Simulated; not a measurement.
# FeNi2S4: one run, from forces to fields

Aim: for FeNi2S4, a known structure type filled with other elements, at an estimated volume, find gap or metal, charges, bonding. The atoms and the cell stay fixed.

Method: DFT, r2SCAN, no spin polarisation, plane waves, PAW.

1 further run of the same task is left out (set aside as unsound or not needed).

### 1 The cell

The structure is trigonal, space group P-3m1 (No. 164). The conventional cell has a = 3.481 Å, b = 3.481 Å, c = 11.485 Å, α = 90.00°, β = 90.00°, γ = 120.00°. Fe (site symmetry -3m) is surrounded by 6 S at 2.36 Å. Ni (site symmetry 3m) has 4 S at 2.11 to 2.20 Å as nearest neighbours. Around S (site symmetry 3m) lie 3 Ni at 2.20 Å. S (site symmetry 3m) is surrounded by 1 Ni at 2.11 Å and 3 Fe at 2.36 Å.

Its coordinates follow in the input file.

The cell carries a charge of -1 e on a uniform background.

The run starts from a saved solution of this cell (checkpoint.read), perhaps found on another mesh. A search with spin found a lower state; this run holds spin off, which is a constraint.

### 2 Self-consistent run

Input file input.yaml:

```yaml
crystal:
  lattice:
    - [3.48092064, 0.0, 0.0]
    - [-1.74046081, 3.01456921, 0.0]
    - [0.0, 0.0, 11.48494328]
  atoms:
    - { symbol: Fe, position: [0.0, 0.0, 0.5] }
    - { symbol: Ni, position: [0.3333, 0.6667, 0.2092] }
    - { symbol: Ni, position: [0.6667, 0.3333, 0.7908] }
    - { symbol: S, position: [0.3333, 0.6667, 0.8694] }
    - { symbol: S, position: [0.6667, 0.3333, 0.1306] }
    - { symbol: S, position: [0.3333, 0.6667, 0.3927] }
    - { symbol: S, position: [0.6667, 0.3333, 0.6073] }
kpoints:
  mp_grid: { grid: [8, 8, 2], shift: [0, 0, 0] }
magnetization:
  spin_polarized: false
scf:
  occupations: { method: fermi_dirac }
  lower_state_search: "off"
  max_iter: 200
hamiltonian:
  pseudopotentials: { kind: paw }
  xc: r2scan
total_charge: -1
basis:
  ecutwfc: 500
  fft_grid_basis: typed
output:
  forces: true
  stress: true
  eigenvalues: true
  bader: true
  populations: true
  elf: true
  write_potential: true
  volumetric_format: npy
  dos:
    e_range: [-12, 8]
    de: 0.05
    projected: { site_lists: { Fe: [Fe], Ni: [Ni], S: [S] } }
checkpoint:
  read: saved_state
```

What does the calculation give? Wanted: above the lowest state of the earlier search; largest force; character; Bader charges.

The runs gave:

```
                                                 quantity                                   value
             above the lowest state of the earlier search                       about 29 meV/atom
                                            largest force                         1.476 eV/Å on S
                                                character                                   metal
density of states, mean within 0.25 eV of the Fermi level                     7.9 per eV per cell
                                            Bader charges  Fe +0.84, Ni +0.52, S -0.77 to -0.67 e
```

What this shows: With spin held off this is not the lowest state, so what follows is not the ground state's. It is a metal; within 0.25 eV of the Fermi level the density of states averages 7.9 per eV per cell, mostly Ni d (36 %), S p (36 %) and Fe d (24 %). Fe loses most charge (+0.84 e on average) and S gains most (-0.72 e). S feels the largest force, 1.48 eV/Å, so the positions are not relaxed.

Keep in mind: an odd count of electrons without spin polarisation forces a partly filled band; charged cell with a uniform background.

Time and hardware: the run behind this (7 atoms in its input) took 97 s of wall time on one thread (processor not recorded). The program was a development build.
